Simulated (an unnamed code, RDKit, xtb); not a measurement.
# C6H5FS: which of the isomers drawn lies lowest?, part 2 of 2

A sample of isomers of C6H5FS is drawn. Aim: find which of them has the lowest free energy at 298.15 K, then its properties. The sample is small against all isomers, and the most stable one of this formula need not be in it.

xtb, the unnamed code and PySCF; isolated molecules.

## 6. Ranking at r2SCAN-D4/def2-SVP

| label | spin | r2SCAN-D4/def2-SVP (kcal/mol) | r2SCAN-D4/def2-SVP, relaxed (kcal/mol) | time |
| --- | --- | --- | --- | --- |
| c844a | singlet | 0.0 | 0.0 | 11 s |
| c639a | singlet | 1.0 | 0.9 | 11 s |
| c339b | singlet | 22.5 | 22.2 | 15 s |

c844a: Bond lengths: C1–C2 1.393 Å, C2–C3 1.397 Å, C3–C4 1.397 Å, C4–C5 1.406 Å, C1–C6 1.391 Å, C5–C6 1.405 Å, C1–F7 1.339 Å, C5–S8 1.769 Å, C2–H9 1.092 Å, C3–H10 1.094 Å, C4–H11 1.093 Å, S8–H12 1.350 Å, C6–H13 1.093 Å. Some angles: C1–C2–C3 117.8°, C2–C1–C6 122.6°, C2–C1–F7 119.0°, C6–C1–F7 118.4°, C2–C3–C4 121.2°, C3–C4–C5 119.8°, C4–C5–C6 119.7°, C4–C5–S8 123.0°, C6–C5–S8 117.3°, C1–C6–C5 118.8°.

c639a: Bond lengths: C1–C2 1.393 Å, C2–C3 1.395 Å, C3–C4 1.406 Å, C4–C5 1.405 Å, C1–C6 1.392 Å, C5–C6 1.396 Å, C1–F7 1.341 Å, C4–S8 1.772 Å, C2–H9 1.093 Å, C3–H10 1.094 Å, S8–H11 1.350 Å, C5–H12 1.094 Å, C6–H13 1.093 Å. Some angles: C1–C2–C3 119.2°, C2–C1–C6 121.4°, C2–C1–F7 119.3°, C6–C1–F7 119.3°, C2–C3–C4 120.6°, C3–C4–C5 119.2°, C3–C4–S8 117.7°, C5–C4–S8 123.2°, C4–C5–C6 120.5°, C1–C6–C5 119.2°.

c339b: Bond lengths: C1–C2 1.346 Å, C2–C3 1.445 Å, C4–C5 1.375 Å, C3–C6 1.386 Å, C5–C6 1.417 Å, C6–F7 1.335 Å, C3–S8 1.742 Å, C4–S8 1.725 Å, C1–H9 1.095 Å, C1–H10 1.092 Å, C2–H11 1.097 Å, C4–H12 1.090 Å, C5–H13 1.091 Å. Some angles: C1–C2–C3 126.9°, C2–C3–C6 126.5°, C2–C3–S8 124.8°, C6–C3–S8 108.7°, C4–C5–C6 110.9°, C5–C4–S8 112.4°, C3–C6–C5 115.6°, C3–C6–F7 122.0°, C5–C6–F7 122.4°, C3–S8–C4 92.5°.

## 7. Vibrations and thermal terms

The lowest few in one piece go on as finalists. In this search the thermal terms come from GFN2-xTB at its own nearest minimum. The first, c844a:

The input, start.xyz:

```xyz
13
c844a
C     -0.683125     0.571962     2.163204
C      0.273070    -0.178449     2.844564
C      1.197024    -0.901080     2.085889
C      1.165922    -0.874277     0.689729
C      0.190695    -0.109046     0.026821
C     -0.745938     0.623568     0.774518
F     -1.580461     1.273842     2.867669
S      0.073261    -0.013932    -1.735486
H      0.279545    -0.185434     3.936415
H      1.959725    -1.499507     2.592446
H      1.899397    -1.447923     0.116952
H      1.115097    -0.830567    -2.000240
H     -1.519303     1.230331     0.296962
```

Launch:

```
$ xtb start.xyz --gfn 2 --ohess tight
```

The program printed:

```text
* xtb version 6.7.1
   ID    Z sym.   atoms
    1    6 C      1-6
    2    9 F      7
    3   16 S      8
    4    1 H      9-13

           -------------------------------------------------
          |                Calculation Setup                |
           -------------------------------------------------

          program call               : xtb start.xyz --gfn 2 --ohess tight
          coordinate file            : start.xyz
          omp threads                :                     4

           -------------------------------------------------
          |                 G F N 2 - x T B                 |
           -------------------------------------------------

      * Hamiltonian:
        H0-scaling (s, p, d)           1.850000    2.230000    2.230000
        zeta-weighting                 0.500000
      * Dispersion:
        s8                             2.700000
        a1                             0.520000
        a2                             5.000000
        s9                             5.000000
      * Repulsion:
        kExp                           1.500000    1.000000
        rExp                           1.000000
      * Coulomb:
        alpha                          2.000000
        third order                    shell-resolved
        anisotropic                    true
        a3                             3.000000
        a5                             4.000000
        cn-shift                       1.200000
        cn-exp                         4.000000
        max-rad                        5.000000

          ...................................................
          :                      SETUP                      :
          :.................................................:
          :  # basis functions                  43          :
          :  # atomic orbitals                  42          :
          :  # shells                           22          :
          :  # electrons                        42          :
          :  max. iterations                   250          :
          :  Hamiltonian                  GFN2-xTB          :
          :  restarted?                      false          :
          :  GBSA solvation                  false          :
          :  PC potential                    false          :
          :  electronic temp.          300.0000000     K    :
          :  accuracy                    1.0000000          :
          :  -> integral cutoff          0.2500000E+02      :
          :  -> integral neglect         0.1000000E-07      :
          :  -> SCF convergence          0.1000000E-05 Eh   :
          :  -> wf. convergence          0.1000000E-03 e    :
          :  Broyden damping             0.4000000          :
          :  net charge                          0          :
          :  unpaired electrons                  0          :
          ...................................................

[... 7 lines left out ...]
   *** convergence criteria satisfied after 11 iterations ***
[... 28 lines left out ...]
         :: total energy             -23.357865327657 Eh    ::
[... 32 lines left out ...]
          :   energy convergence         0.1000000E-05 Eh   :
          :   grad. convergence          0.8000000E-03 Eh/α :
[... 26 lines left out ...]
 * total energy  :   -23.3578653 Eh     change       -0.4605347E-09 Eh
[... 16 lines left out ...]
 * total energy  :   -23.3595746 Eh     change       -0.1709296E-02 Eh
[... 18 lines left out ...]
 * total energy  :   -23.3596807 Eh     change       -0.1060308E-03 Eh
[... 16 lines left out ...]
 * total energy  :   -23.3596897 Eh     change       -0.9030375E-05 Eh
[... 16 lines left out ...]
 * total energy  :   -23.3596911 Eh     change       -0.1428118E-05 Eh
[... 15 lines left out ...]
 * total energy  :   -23.3596915 Eh     change       -0.3519054E-06 Eh
[... 4 lines left out ...]
   *** GEOMETRY OPTIMIZATION CONVERGED AFTER 6 ITERATIONS ***
[... 2 lines left out ...]
 total energy gain   :        -0.0018261 Eh       -1.1459 kcal/mol
[... 15 lines left out ...]
 final structure:
[... 40 lines left out ...]
          |                Final Singlepoint                |
[... 18 lines left out ...]
          :  -> SCF convergence          0.1000000E-05 Eh   :
          :  -> wf. convergence          0.1000000E-03 e    :
[... 10 lines left out ...]
   *** convergence criteria satisfied after 3 iterations ***
[... 28 lines left out ...]
         :: total energy             -23.359691465538 Eh    ::
[... 23 lines left out ...]
writing file <hessian>, containing the non-mass-weighted Hessian matrix in atomic units (Eₕ/Bohr²).
[... 67 lines left out ...]
molecular dipole:
[... 84 lines left out ...]
cs  symmetry found (for desy threshold:  0.10E+00) used in thermo

          ...................................................
          :                      SETUP                      :
          :.................................................:
          :  # frequencies                          33      :
          :  # imaginary freq.                       0      :
          :  linear?                             false      :
          :  only rotor calc.                    false      :
          :  symmetry                               cs      :
          :  rotational number                       1      :
          :  scaling factor                  1.0000000      :
          :  rotor cutoff                   50.0000000 cm⁻¹ :
          :  imag. cutoff                  -20.0000000 cm⁻¹ :
          :.................................................:

    mode    ω/cm⁻¹     T·S(HO)/kcal·mol⁻¹    T·S(FR)/kcal·mol⁻¹   T·S(vib)
   ------------------------------------------------------------------------
       1    168.01    -0.73275 ( 99.22%)    -0.69743 (  0.78%)    -0.73247
       2    209.73    -0.61002 ( 99.68%)    -0.63174 (  0.32%)    -0.61009
       3    224.41    -0.57340 ( 99.75%)    -0.61169 (  0.25%)    -0.57349
       4    234.55    -0.54974 ( 99.79%)    -0.59861 (  0.21%)    -0.54984
   ------------------------------------------------------------------------

   temp. (K)  partition function   enthalpy   heat capacity  entropy
                                   cal/mol     cal/K/mol   cal/K/mol   J/K/mol
 298.15  VIB   14.9                 2730.130     21.258     14.523
         ROT  0.458E+06              888.727      2.981     28.884
         INT  0.682E+07             3618.858     24.238     43.407
         TR   0.444E+26             1481.212      4.968     40.458
         TOT                        5100.0700    29.2065    83.8646   350.8896

       T/K    H(0)-H(T)+PV         H(T)/Eh          T*S/Eh         G(T)/Eh
   ------------------------------------------------------------------------
    298.15    0.812748E-02    0.961026E-01    0.398468E-01    0.562558E-01
   ------------------------------------------------------------------------

         :::::::::::::::::::::::::::::::::::::::::::::::::::::
         ::                  THERMODYNAMIC                  ::
         :::::::::::::::::::::::::::::::::::::::::::::::::::::
         :: total free energy         -23.303435705485 Eh   ::
         ::.................................................::
         :: total energy              -23.359691465538 Eh   ::
         :: zero point energy           0.087975072680 Eh   ::
         :: G(RRHO) w/o ZPVE           -0.031719312626 Eh   ::
         :: G(RRHO) contrib.            0.056255760054 Eh   ::
         :::::::::::::::::::::::::::::::::::::::::::::::::::::

optimized geometry written to: xtbopt.xyz

           -------------------------------------------------
          | TOTAL ENERGY              -23.359691465538 Eh   |
          | TOTAL ENTHALPY            -23.263588913930 Eh   |
          | TOTAL FREE ENERGY         -23.303435705485 Eh   |
          | GRADIENT NORM               0.000053576963 Eh/α |
          | HOMO-LUMO GAP               3.671316143559 eV   |
           -------------------------------------------------

------------------------------------------------------------------------
------------------------------------------------------------------------
 total:
```

## 8. Zero-point energy and free-energy terms

As xtb prints them, at 298.15 K, with its own treatment of low modes:

| label | SMILES | spin | lowest mode (cm⁻¹) | zero-point (kcal/mol) | G − E (kcal/mol) |
| --- | --- | --- | --- | --- | --- |
| c844a | Fc1cccc(S)c1 | singlet | 168 | 55.2 | 35.3 |
| c639a | Fc1ccc(S)cc1 | singlet | 116 | 55.2 | 35.3 |
| c339b | C=Cc1sccc1F | singlet | 98 | 55.9 | 35.7 |

## 9. Last filter: a higher level

Each finalist gets a single point at CCSD(T)/def2-SVP + MP2/def2-TZVPP - MP2/def2-SVP.

c844a, CCSD(T)/def2-SVP:

The input, input.yaml:

```yaml
crystal:
  periodic: [false, false, false]
  atoms:
    - {symbol: C, position_ang: [-0.683125, 0.571962, 2.163204]}
    - {symbol: C, position_ang: [0.273070, -0.178449, 2.844564]}
    - {symbol: C, position_ang: [1.197024, -0.901080, 2.085889]}
    - {symbol: C, position_ang: [1.165922, -0.874277, 0.689729]}
    - {symbol: C, position_ang: [0.190695, -0.109046, 0.026821]}
    - {symbol: C, position_ang: [-0.745938, 0.623568, 0.774518]}
    - {symbol: F, position_ang: [-1.580461, 1.273842, 2.867669]}
    - {symbol: S, position_ang: [0.073261, -0.013932, -1.735486]}
    - {symbol: H, position_ang: [0.279545, -0.185434, 3.936415]}
    - {symbol: H, position_ang: [1.959725, -1.499507, 2.592446]}
    - {symbol: H, position_ang: [1.899397, -1.447923, 0.116952]}
    - {symbol: H, position_ang: [1.115097, -0.830567, -2.000240]}
    - {symbol: H, position_ang: [-1.519303, 1.230331, 0.296962]}
basis:
  gaussian: {orbitals: def2-SVP}
correlation: {method: ccsd_t, frozen_orbitals: {S: 5, C: 1, F: 1, H: 0}}
```

Launch:

```
$ dft run input.yaml --threads 4 --pin off --max-ram 7830MiB --events-out events.jsonl --progress --plain --runs-dir runs
```

The program printed:

```text
Warning: RAYON_NUM_THREADS=4 ignored (pool sized by the plan → 4); use --threads N
Functional definition: HF
  name "HF"
  exchange = exact_x
  correlation = 0
1422 factors; integrals over basis functions are off by at most 1.6e-3 eV
mean field evaluation 1: about -19770.7157 eV, gradient 3.4e1 eV
mean field evaluation 2: about -19770.9202 eV, gradient 3.4e1 eV
mean field evaluation 4: about -19774.5447 eV, gradient 4.4e0 eV
mean field evaluation 8: about -19774.6134 eV, gradient 3.2e-1 eV
mean field evaluation 16: about -19770.7158 eV, gradient 3.4e1 eV
mean field -19774.61419083 eV, -726.7036677981 hartree, gradient 1.6e-6 eV, S^2 0.000000; 0 other end points of the search recorded, 0 dependent functions left out; unrestricted orbitals would lower it
12 core orbitals not correlated: weight in the atoms' cores, before any rotation towards them, 1.000 or more for the frozen orbitals, at most 0.000 for the correlated occupied ones
reference -19774.61419083 eV, -726.7036677981 hartree; 21, 21 occupied and 108, 108 virtual orbitals, 1422 factors
second order -29.62079983 eV of doubles, -0.00000000 eV of singles
cycle   1  -29.86787333 eV  change   -2.5e-1 eV  update   1.3e-1
cycle   2  -30.67925613 eV  change   -8.1e-1 eV  update   4.2e-2
cycle   3  -30.87508015 eV  change   -2.0e-1 eV  update   2.0e-2
cycle   4  -30.87604970 eV  change   -9.7e-4 eV  update   5.8e-3
cycle   5  -30.87631343 eV  change   -2.6e-4 eV  update   2.6e-3
cycle   6  -30.87706615 eV  change   -7.5e-4 eV  update   7.5e-4
cycle   7  -30.87679998 eV  change    2.7e-4 eV  update   2.4e-4
cycle   8  -30.87675863 eV  change    4.1e-5 eV  update   8.4e-5
cycle   9  -30.87677107 eV  change   -1.2e-5 eV  update   3.3e-5
perturbative correction -1.23493979 eV, -0.0453832002 hartree
Total energy: -19806.72590169 eV, -727.8837514061 hartree
```

It took 26 s on 4 threads of Arm Neoverse V1, shared host; peak memory 1.2 GiB.

## 10. c844a at MP2/def2-TZVPP

input.yaml, as its differences from that of step 9:

```diff
@@ -1 +1,3 @@
+basis:
+  gaussian: {orbitals: def2-TZVPP}
 crystal:
@@ -16,4 +18,3 @@
     - {symbol: H, position_ang: [-1.519303, 1.230331, 0.296962]}
-basis:
-  gaussian: {orbitals: def2-SVP}
-correlation: {method: ccsd_t, frozen_orbitals: {S: 5, C: 1, F: 1, H: 0}}
+total_charge: 0
+correlation: {method: mp2, frozen_orbitals: {S: 5, C: 1, F: 1, H: 0}}
```

Launch:

```
$ dft run input.yaml --threads 4 --pin off --max-ram 7830MiB --events-out events.jsonl --progress --plain --runs-dir runs
```

The program printed:

```text
Warning: RAYON_NUM_THREADS=4 ignored (pool sized by the plan → 4); use --threads N
[... 4 set-up lines as earlier in the session ...]
2008 factors; integrals over basis functions are off by at most 9.3e-4 eV
mean field evaluation 1: about -19783.4943 eV, gradient 4.0e1 eV
mean field evaluation 2: about -19783.9612 eV, gradient 4.0e1 eV
mean field evaluation 4: about -19788.5231 eV, gradient 5.0e0 eV
mean field evaluation 8: about -19788.6159 eV, gradient 4.3e-1 eV
mean field evaluation 16: about -19788.6172 eV, gradient 2.0e-6 eV
mean field -19788.61717083 eV, -727.2182678216 hartree, gradient 2.0e-6 eV, S^2 0.000000; 0 other end points of the search recorded, 0 dependent functions left out; unrestricted orbitals would lower it
12 core orbitals not correlated: weight in the atoms' cores, before any rotation towards them, 1.000 or more for the frozen orbitals, at most 0.000 for the correlated occupied ones
reference -19788.61717083 eV, -727.2182678216 hartree; 21, 21 occupied and 296, 296 virtual orbitals, 2008 factors
second order -37.05122609 eV of doubles, -0.00000000 eV of singles
Total energy: -19825.66839692 eV, -728.5798752662 hartree
```

Wall time 9.6 s (4 threads of Arm Neoverse V1, shared host); peak memory 1.2 GiB.

## 11. c639a at CCSD(T)/def2-SVP

The input, input.yaml:

```yaml
crystal:
  periodic: [false, false, false]
  atoms:
    - {symbol: C, position_ang: [-1.295338, -0.139781, 1.714609]}
    - {symbol: C, position_ang: [-0.369373, -0.861126, 2.464908]}
    - {symbol: C, position_ang: [0.955137, -0.924612, 2.031886]}
    - {symbol: C, position_ang: [1.353829, -0.270039, 0.853147]}
    - {symbol: C, position_ang: [0.400983, 0.450690, 0.114491]}
    - {symbol: C, position_ang: [-0.926100, 0.517230, 0.544155]}
    - {symbol: F, position_ang: [-2.569143, -0.076893, 2.128538]}
    - {symbol: S, position_ang: [3.055201, -0.402010, 0.374039]}
    - {symbol: H, position_ang: [-0.693038, -1.364936, 3.379003]}
    - {symbol: H, position_ang: [1.686811, -1.489333, 2.617060]}
    - {symbol: H, position_ang: [2.958273, 0.348145, -0.743812]}
    - {symbol: H, position_ang: [0.690974, 0.966913, -0.805246]}
    - {symbol: H, position_ang: [-1.677778, 1.074270, -0.020559]}
basis:
  gaussian:
    orbitals: def2-SVP
correlation:
  method: ccsd_t
  frozen_orbitals: {S: 5, C: 1, F: 1, H: 0}
```

Launch:

```
$ dft run input.yaml --threads 4 --pin off --max-ram 7830MiB --events-out events.jsonl --progress --plain --runs-dir runs
```

The program printed:

```text
Warning: RAYON_NUM_THREADS=4 ignored (pool sized by the plan → 4); use --threads N
[... 4 set-up lines as earlier in the session ...]
1421 factors; integrals over basis functions are off by at most 1.3e-3 eV
mean field evaluation 1: about -19770.8531 eV, gradient 3.4e1 eV
mean field evaluation 2: about -19771.0579 eV, gradient 3.4e1 eV
mean field evaluation 4: about -19774.5149 eV, gradient 4.3e0 eV
mean field evaluation 8: about -19774.5757 eV, gradient 3.2e-1 eV
mean field evaluation 16: about -19770.8528 eV, gradient 3.4e1 eV
mean field -19774.57624802 eV, -726.7022734255 hartree, gradient 1.3e-6 eV, S^2 0.000000; 0 other end points of the search recorded, 0 dependent functions left out; unrestricted orbitals would lower it
12 core orbitals not correlated: weight in the atoms' cores, before any rotation towards them, 1.000 or more for the frozen orbitals, at most 0.000 for the correlated occupied ones
reference -19774.57624802 eV, -726.7022734255 hartree; 21, 21 occupied and 108, 108 virtual orbitals, 1421 factors
second order -29.63191197 eV of doubles, -0.00000000 eV of singles
cycle   1  -29.87375218 eV  change   -2.4e-1 eV  update   1.3e-1
cycle   2  -30.68589935 eV  change   -8.1e-1 eV  update   4.3e-2
cycle   3  -30.88273832 eV  change   -2.0e-1 eV  update   2.0e-2
cycle   4  -30.88465206 eV  change   -1.9e-3 eV  update   5.9e-3
cycle   5  -30.88511424 eV  change   -4.6e-4 eV  update   2.7e-3
cycle   6  -30.88603351 eV  change   -9.2e-4 eV  update   7.2e-4
cycle   7  -30.88575598 eV  change    2.8e-4 eV  update   2.4e-4
cycle   8  -30.88572619 eV  change    3.0e-5 eV  update   8.1e-5
cycle   9  -30.88573560 eV  change   -9.4e-6 eV  update   2.8e-5
perturbative correction -1.23537865 eV, -0.0453993280 hartree
Total energy: -19806.69736227 eV, -727.8827026017 hartree
```

It took 26 s on 4 threads of Arm Neoverse V1, shared host; peak memory 1.2 GiB.

For c844a, c639a, c339b the log finds that unrestricted Hartree-Fock orbitals lie lower, a sign to watch the closed-shell reference there.

## 12. Putting it together

Energies in kcal/mol from c844a; G adds the thermal terms to the CCSD(T)/def2-SVP + MP2/def2-TZVPP - MP2/def2-SVP energy. The columns left of the relaxed level are at the tight-binding geometries.

| label | SMILES | spin | GFN2-xTB | HF/STO-3G | r2SCAN-D4/def2-SVP | r2SCAN-D4/def2-SVP, relaxed | HF/def2-SVP | MP2/def2-SVP | CCSD(T)/def2-SVP + MP2/def2-TZVPP - MP2/def2-SVP | G | share at equilibrium | T1 |
| --- | --- | --- | --- | --- | --- | --- | --- | --- | --- | --- | --- | --- |
| c844a | Fc1cccc(S)c1 | singlet | 0.0 | 0.0 | 0.0 | 0.0 | 0.0 | 0.0 | 0.0 | 0.0 | 73.8 % | 0.012 |
| c639a | Fc1ccc(S)cc1 | singlet | 0.2 | 0.7 | 1.0 | 0.9 | 0.9 | 0.6 | 0.7 | 0.6 | 26.2 % | 0.011 |
| c339b | C=Cc1sccc1F | singlet | 21.0 | 24.7 | 22.5 | 22.2 | 27.6 | 22.0 | 18.7 | 19.1 | < 0.1 % | 0.013 |

Lowest found: c844a, `Fc1cccc(S)c1`, a singlet. Bond lengths: C1–C2 1.393 Å, C2–C3 1.397 Å, C3–C4 1.397 Å, C4–C5 1.406 Å, C1–C6 1.391 Å, C5–C6 1.405 Å, C1–F7 1.339 Å, C5–S8 1.769 Å, C2–H9 1.092 Å, C3–H10 1.094 Å, C4–H11 1.093 Å, S8–H12 1.350 Å, C6–H13 1.093 Å. Some angles: C1–C2–C3 117.8°, C2–C1–C6 122.6°, C2–C1–F7 119.0°, C6–C1–F7 118.4°, C2–C3–C4 121.2°, C3–C4–C5 119.8°, C4–C5–C6 119.7°, C4–C5–S8 123.0°, C6–C5–S8 117.3°, C1–C6–C5 118.8°.

```xyz
13

C    -0.6831    0.5720    2.1632
C     0.2731   -0.1784    2.8446
C     1.1970   -0.9011    2.0859
C     1.1659   -0.8743    0.6897
C     0.1907   -0.1090    0.0268
C    -0.7459    0.6236    0.7745
F    -1.5805    1.2738    2.8677
S     0.0733   -0.0139   -1.7355
H     0.2795   -0.1854    3.9364
H     1.9597   -1.4995    2.5924
H     1.8994   -1.4479    0.1170
H     1.1151   -0.8306   -2.0002
H    -1.5193    1.2303    0.2970
```

## 13. Outcome

What follows sums up all 2 parts.

| quantity | value |
| --- | --- |
| lowest structure found | Fc1cccc(S)c1, singlet |
| next finalist | Fc1ccc(S)cc1, singlet, 0.6 kcal/mol higher in G |
| share at equilibrium, among the finalists | 73.8 % |
| funnel | 26 starts, 25 minima at GFN2-xTB, 13 screening runs, 3 relaxed, 3 ranked |

What this shows: The lowest structure found is `Fc1cccc(S)c1`. Its margin of 0.6 kcal/mol is inside the likely error of CCSD(T)/def2-SVP + MP2/def2-TZVPP - MP2/def2-SVP with harmonic terms (about 1.5 kcal/mol), so the order of the first two is not settled. GFN2-xTB, HF/STO-3G, r2SCAN-D4/def2-SVP, r2SCAN-D4/def2-SVP, relaxed, HF/def2-SVP and MP2/def2-SVP already put its bonding pattern lowest among the structures in one piece. Lowest found is not proven lowest: the search is finite, and each finalist counts with one conformer. Only 14 drawn patterns were tried, so whole families of isomers are missing, and the result ranks this sample alone. The lowest isomer need not be the one that is made and kept in a bottle, which depends on barriers.
